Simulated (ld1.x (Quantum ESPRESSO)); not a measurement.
# Pseudopotential generation for Cd: PAW, LDA (PW92), part 2 of 2

Task: generate the file, and judge it by its errors in other configurations, its logarithmic derivatives, its ghosts and its cutoff.

ld1.x (Quantum ESPRESSO) 7.5; LDA (PW92), scalar-relativistic. Step numbers count through all parts.

**3. Transferability test**

The input, Cd.test.in:

```
 &input
   title='Cd', zed=48., rel=1, dft='PW', iswitch=2,
   config='[Kr] 4d10 5s2 5p0'
 /
 &test
   file_pseudo='Cd.UPF', nconf=10,
   configts(1)='4d10 5s2 5p0',
   configts(2)='4d10 5s1 5p0',
   configts(3)='4d10 5s0 5p0',
   configts(4)='4d9 5s0 5p0',
   configts(5)='4d10 5s1.5 5p0',
   configts(6)='4d8 5s0 5p0',
   configts(7)='4d10 5s0 5p1',
   configts(8)='4d10 5s1 5p1',
   configts(9)='4d10 5s1 5p0', lsdts(9)=1,
   configts(10)='4d9 5s0 5p0', lsdts(10)=1
 /
```

Command:

```bash
ld1.x < Cd.test.in > Cd.test.out
```

Cd.test.out, the pseudopotential blocks, each with the warnings that came before it:

```text
     ---------------------- Testing the pseudopotential ----------------------

     Cd
     scalar relativistic calculation

     atomic number is 48.00   valence charge is 12.00
     dft =SLA  PW   NOGX NOGC   lsd =0 sic =0 latt =0  beta=0.20 tr2=1.0E-14
     mesh =1239 r(mesh) =  99.86297 xmin = -7.00 dx = 0.01250

     n l     nl             e AE (Ry)        e PS (Ry)    De AE-PS (Ry)
     3 2     4D   1(10.00)       -0.87453       -0.87453        0.00000
     1 0     5S   1( 2.00)       -0.43769       -0.43769        0.00000
     2 1     5P   1( 0.00)       -0.09743       -0.09743       -0.00000

     eps = 2.3E-15  iter =  3

     Etot =  -11179.222207 Ry,   -5589.611104 Ha, -152101.066704 eV
     Etotps =  -371.646193 Ry,    -185.823097 Ha,   -5056.504057 eV

     Ekin =     188.328954 Ry,      94.164477 Ha,    2562.345955 eV
     Encl =    -349.279812 Ry,    -174.639906 Ha,   -4752.193933 eV
     Ehrt =      87.711708 Ry,      43.855854 Ha,    1193.378583 eV
     Ecxc =    -298.407044 Ry,    -149.203522 Ha,   -4060.034663 eV
     (Ecc =     -22.059590 Ry,     -11.029795 Ha,    -300.136012 eV)

     ---------------------- End of pseudopotential test ----------------------

     ---------------------- Testing the pseudopotential ----------------------

     Cd
     [...]
     n l     nl             e AE (Ry)        e PS (Ry)    De AE-PS (Ry)
     3 2     4D   1(10.00)       -1.52490       -1.52483       -0.00007
     1 0     5S   1( 1.00)       -0.98867       -0.98878        0.00011
     2 1     5P   1( 0.00)       -0.55934       -0.55942        0.00009

     eps = 6.1E-15  iter =  8

     Etot =  -11178.515017 Ry,   -5589.257509 Ha, -152091.444898 eV
     Etotps =  -370.938841 Ry,    -185.469421 Ha,   -5046.880043 eV
     dEtot_ae =       0.707190 Ry
     dEtot_ps =       0.707352 Ry,   Delta E=      -0.000162 Ry

     [...]
     ---------------------- End of pseudopotential test ----------------------

     ---------------------- Testing the pseudopotential ----------------------

     Cd
     [...]
     n l     nl             e AE (Ry)        e PS (Ry)    De AE-PS (Ry)
     3 2     4D   1(10.00)       -2.25716       -2.25744        0.00029
     1 0     5S   1( 0.00)       -1.59135       -1.59186        0.00050
     2 1     5P   1( 0.00)       -1.08191       -1.08240        0.00049

     eps = 5.4E-16  iter =  6

     Etot =  -11177.227755 Ry,   -5588.613878 Ha, -152073.930805 eV
     Etotps =  -369.651097 Ry,    -184.825549 Ha,   -5029.359395 eV
     dEtot_ae =       1.994452 Ry
     dEtot_ps =       1.995096 Ry,   Delta E=      -0.000644 Ry

     [...]
     ---------------------- End of pseudopotential test ----------------------

     ---------------------- Testing the pseudopotential ----------------------

     Cd
     [...]
     n l     nl             e AE (Ry)        e PS (Ry)    De AE-PS (Ry)
     3 2     4D   1( 9.00)       -3.38539       -3.40374        0.01836  !
     1 0     5S   1( 0.00)       -2.39472       -2.39888        0.00416
     2 1     5P   1( 0.00)       -1.78761       -1.79153        0.00392

     eps = 1.3E-16  iter =  7

     Etot =  -11174.415625 Ry,   -5587.207812 Ha, -152035.669818 eV
     Etotps =  -366.830375 Ry,    -183.415188 Ha,   -4990.981517 eV
     dEtot_ae =       4.806582 Ry
     dEtot_ps =       4.815818 Ry,   Delta E=      -0.009235 Ry

     [...]
     ---------------------- End of pseudopotential test ----------------------

     ---------------------- Testing the pseudopotential ----------------------

     Cd
     [...]
     n l     nl             e AE (Ry)        e PS (Ry)    De AE-PS (Ry)
     3 2     4D   1(10.00)       -1.18761       -1.18755       -0.00007
     1 0     5S   1( 1.50)       -0.70439       -0.70442        0.00004
     2 1     5P   1( 0.00)       -0.31678       -0.31680        0.00002

     eps = 4.5E-15  iter =  8

     Etot =  -11178.937574 Ry,   -5589.468787 Ha, -152097.194076 eV
     Etotps =  -371.361501 Ry,    -185.680751 Ha,   -5052.630626 eV
     dEtot_ae =       0.284633 Ry
     dEtot_ps =       0.284692 Ry,   Delta E=      -0.000059 Ry

     [...]
     ---------------------- End of pseudopotential test ----------------------

     Warning: n=3, l=2 expected 0 nodes, found 1
     ---------------------- Testing the pseudopotential ----------------------

     Cd
     [...]
     n l     nl             e AE (Ry)        e PS (Ry)    De AE-PS (Ry)
     3 2     4D   1( 8.00)       -4.61067       -4.66120        0.05053  !
     1 0     5S   1( 0.00)       -3.26763       -3.28672        0.01910  !
     2 1     5P   1( 0.00)       -2.57178       -2.58627        0.01449  !

     eps = 1.3E-16  iter =  7

     Etot =  -11170.425705 Ry,   -5585.212852 Ha, -151981.384194 eV
     Etotps =  -362.806625 Ry,    -181.403312 Ha,   -4936.235601 eV
     dEtot_ae =       8.796502 Ry
     dEtot_ps =       8.839568 Ry,   Delta E=      -0.043066 Ry

     [...]
     ---------------------- End of pseudopotential test ----------------------

     ---------------------- Testing the pseudopotential ----------------------

     Cd
     [...]
     n l     nl             e AE (Ry)        e PS (Ry)    De AE-PS (Ry)
     3 2     4D   1(10.00)       -1.63855       -1.63842       -0.00014
     1 0     5S   1( 0.00)       -1.06412       -1.06426        0.00014
     2 1     5P   1( 1.00)       -0.62382       -0.62389        0.00008

     eps = 7.6E-16  iter = 11

     Etot =  -11178.080848 Ry,   -5589.040424 Ha, -152085.537718 eV
     Etotps =  -370.504593 Ry,    -185.252297 Ha,   -5040.971799 eV
     dEtot_ae =       1.141359 Ry
     dEtot_ps =       1.141600 Ry,   Delta E=      -0.000240 Ry

     [...]
     ---------------------- End of pseudopotential test ----------------------

     ---------------------- Testing the pseudopotential ----------------------

     Cd
     [...]
     n l     nl             e AE (Ry)        e PS (Ry)    De AE-PS (Ry)
     3 2     4D   1(10.00)       -1.01338       -1.01342        0.00004
     1 0     5S   1( 1.00)       -0.53047       -0.53050        0.00002
     2 1     5P   1( 1.00)       -0.16577       -0.16577        0.00000

     eps = 6.5E-17  iter =  9

     Etot =  -11178.870254 Ry,   -5589.435127 Ha, -152096.278134 eV
     Etotps =  -371.294183 Ry,    -185.647092 Ha,   -5051.714717 eV
     dEtot_ae =       0.351953 Ry
     dEtot_ps =       0.352010 Ry,   Delta E=      -0.000057 Ry

     [...]
     ---------------------- End of pseudopotential test ----------------------

     ---------------------- Testing the pseudopotential ----------------------

     Cd
     [...]
     n l     nl             e AE (Ry)        e PS (Ry)    De AE-PS (Ry)
     3 2     4D   1( 5.00)       -1.53062       -1.53063        0.00001
     1 0     5S   1( 1.00)       -1.01441       -1.01447        0.00006
     2 1     5P   1( 0.00)       -0.58205       -0.58211        0.00005
     3 2     4D   2( 5.00)       -1.51420       -1.51414       -0.00006
     1 0     5S   2( 0.00)       -0.95378       -0.95397        0.00019
     2 1     5P   2( 0.00)       -0.52721       -0.52736        0.00015

     eps = 8.4E-15  iter = 10

     Etot =  -11178.529981 Ry,   -5589.264990 Ha, -152091.648486 eV
     Etotps =  -370.953777 Ry,    -185.476889 Ha,   -5047.083259 eV
     dEtot_ae =       0.692226 Ry
     dEtot_ps =       0.692416 Ry,   Delta E=      -0.000190 Ry

     [...]
     ---------------------- End of pseudopotential test ----------------------

     ---------------------- Testing the pseudopotential ----------------------

     Cd
     [...]
     n l     nl             e AE (Ry)        e PS (Ry)    De AE-PS (Ry)
     3 2     4D   1( 5.00)       -3.41122       -3.42955        0.01833  !
     1 0     5S   1( 0.00)       -2.40618       -2.41030        0.00412
     2 1     5P   1( 0.00)       -1.79575       -1.79970        0.00395
     3 2     4D   2( 4.00)       -3.35756       -3.37590        0.01834  !
     1 0     5S   2( 0.00)       -2.38234       -2.38655        0.00421
     2 1     5P   2( 0.00)       -1.77880       -1.78268        0.00389

     eps = 1.4E-15  iter =  7

     Etot =  -11174.429032 Ry,   -5587.214516 Ha, -152035.852241 eV
     Etotps =  -366.843784 Ry,    -183.421892 Ha,   -4991.163948 eV
     dEtot_ae =       4.793175 Ry
     dEtot_ps =       4.802409 Ry,   Delta E=      -0.009235 Ry

     [...]
     ---------------------- End of pseudopotential test ----------------------
```

Excitation and ionisation energies from 4d10 5s2 5p0, with the error of the potential. Spin-polarised rows fill open shells by Hund's rule and count from the unpolarised reference. A star marks tests that logged a warning.

| valence configuration | charge | ΔE all-electron (eV) | error AE − PS (meV) |
| --- | --- | --- | --- |
| 4d10 5s1 5p0 | +1 | 9.622 | -2.2 |
| 4d10 5s0 5p0 | +2 | 27.136 | -8.8 |
| 4d9 5s0 5p0 | +3 | 65.397 | -126 |
| 4d10 5s1.5 5p0 | +0.5 | 3.873 | -0.8 |
| 4d8 5s0 5p0 * | +4 | 119.683 | -586 |
| 4d10 5s0 5p1 | +1 | 15.529 | -3.3 |
| 4d10 5s1 5p1 | 0 | 4.789 | -0.8 |
| 4d10 5s1 5p0 (spin-polarised) | +1 | 9.418 | -2.6 |
| 4d9 5s0 5p0 (spin-polarised) | +3 | 65.214 | -126 |

**4. Does it scatter like the atom?**

Taken from the files of the generation run. The phase is arctan(r·u′/u) with u = r·R, unwrapped, with energies in Ry. A pole is an energy at which the radial function vanishes at the test radius. The pseudo phase is shifted by a multiple of π to meet the all-electron one at the reference energy. Levels narrower than the energy grid can be missing from the poles. The last column is the largest difference on the grid between −1 and +1 Ry.

```tsv
channel	radius (bohr)	reference (Ry)	poles AE	poles PS	window around the reference with phases within 0.05 rad (Ry)	largest difference near zero (rad)
s	2.85	-0.44	0.86	0.86, 4.13	below 3.0	0.000
p	2.85	-0.10	1.94	1.93	below 4.1	0.001
d	2.85	-0.87	-0.78, 3.96	-0.78, 3.98	the whole range	0.000
```

Phases (rad) along the scan:

```
E (Ry)    p AE    p PS    d AE    d PS
 -3.00   1.352   1.351   1.370   1.370
 -2.52   1.328   1.327   1.350   1.350
 -2.04   1.295   1.294   1.322   1.322
 -1.56   1.245   1.244   1.269   1.269
 -1.08   1.159   1.158   0.998   0.998
 -0.60   0.974   0.974  -1.726  -1.726
 -0.12   0.398   0.398  -1.864  -1.864
  0.36  -0.820  -0.821  -1.986  -1.986
  0.84  -1.297  -1.298  -2.217  -2.217
  1.32  -1.464  -1.465  -2.873  -2.873
  1.80  -1.552  -1.552  -3.945  -3.944
  2.28  -1.613  -1.613  -4.376  -4.375
  2.76  -1.666  -1.666  -4.543  -4.541
  3.24  -1.722  -1.723  -4.631  -4.629
  3.72  -1.796  -1.804  -4.689  -4.687
  4.20  -1.919  -1.989  -4.734  -4.732
  4.68  -2.210  -3.688  -4.776  -4.772
```

**5. Cutoff and ghost test in a Bessel basis**

A separate test, outside the generator: the pseudo-atom's Hamiltonian at the reference potential is diagonalised in spherical Bessel functions j_l(qr) that vanish at 20 bohr, with q² up to the cutoff.

All-electron valence levels (Ry): 5s -0.4377, 5p -0.0974, 4d -0.8745. The lowest levels of each channel (Ry) by cutoff; the last column sums, over occupied levels, occupation times the distance from the level at 400 Ry. A positive value at high cutoff is not a bound level.

```
cutoff (Ry)     s #1     p #1     d #1    f #1  Σ f·Δε (mRy)
          8  -0.4378  -0.0966   0.0586  0.1142        9333.1
         15  -0.4379  -0.0975   0.0155  0.1142        8902.1
         30  -0.4379  -0.0975  -0.3770  0.1142        4977.3
         45  -0.4379  -0.0975  -0.7068  0.1142        1678.4
         70  -0.4379  -0.0975  -0.8612  0.1142         135.0
        100  -0.4379  -0.0975  -0.8741  0.1142           6.0
        160  -0.4379  -0.0975  -0.8746  0.1142           1.4
        180  -0.4379  -0.0975  -0.8746  0.1142           0.7
        230  -0.4379  -0.0975  -0.8746  0.1142           0.5
        400  -0.4379  -0.0975  -0.8747  0.1142           0.0
```

The sum stays within 10 mRy from 100 Ry and within 1 mRy from 180 Ry. The sum leaves out empty levels, which can need more. Ghost test: no level below the all-electron spectrum of its channel (s, p, d, f tested).

**6. What came out**

The summary covers parts 1 to 2.

| quantity | value |
| --- | --- |
| cutoffs for 10 and 1 mRy, occupied levels | 100 Ry and 180 Ry |
| bound ghosts | none found |
| largest test error (AE − PS), unpolarised tests | -586 meV, for 4d8 5s0 5p0 (this test logged a warning) |
| largest phase difference near zero energy, channels read | 0.001 rad |
| lowest eigenvalue of the overlap (Bessel basis) | 0.354 (s) |
| density cutoff estimated by the generator | 547 Ry |

What this shows: By total energies transferability is poor: the largest error is 586 meV on 119.7 eV, for 4d8 5s0 5p0. That test lies far up in energy; among those under 40 eV, nearer to bonding, the largest error is 8.8 meV. The potential is hard: the looser tolerance needs 100 Ry. The slowest occupied level is 4d: taken alone it needs 100 Ry to come within 1 mRy, against 6 Ry or less for 5s. The Bessel-basis test finds no level below the valence levels. Near zero energy the phases of the channels with partial waves agree within 0.001 rad. These are tests on the free atom; a crystal test is still owed.

Timing: the calculation behind this needed 1.7 s on one thread of Arm Neoverse V2. The machine was shared, so the time is rough.
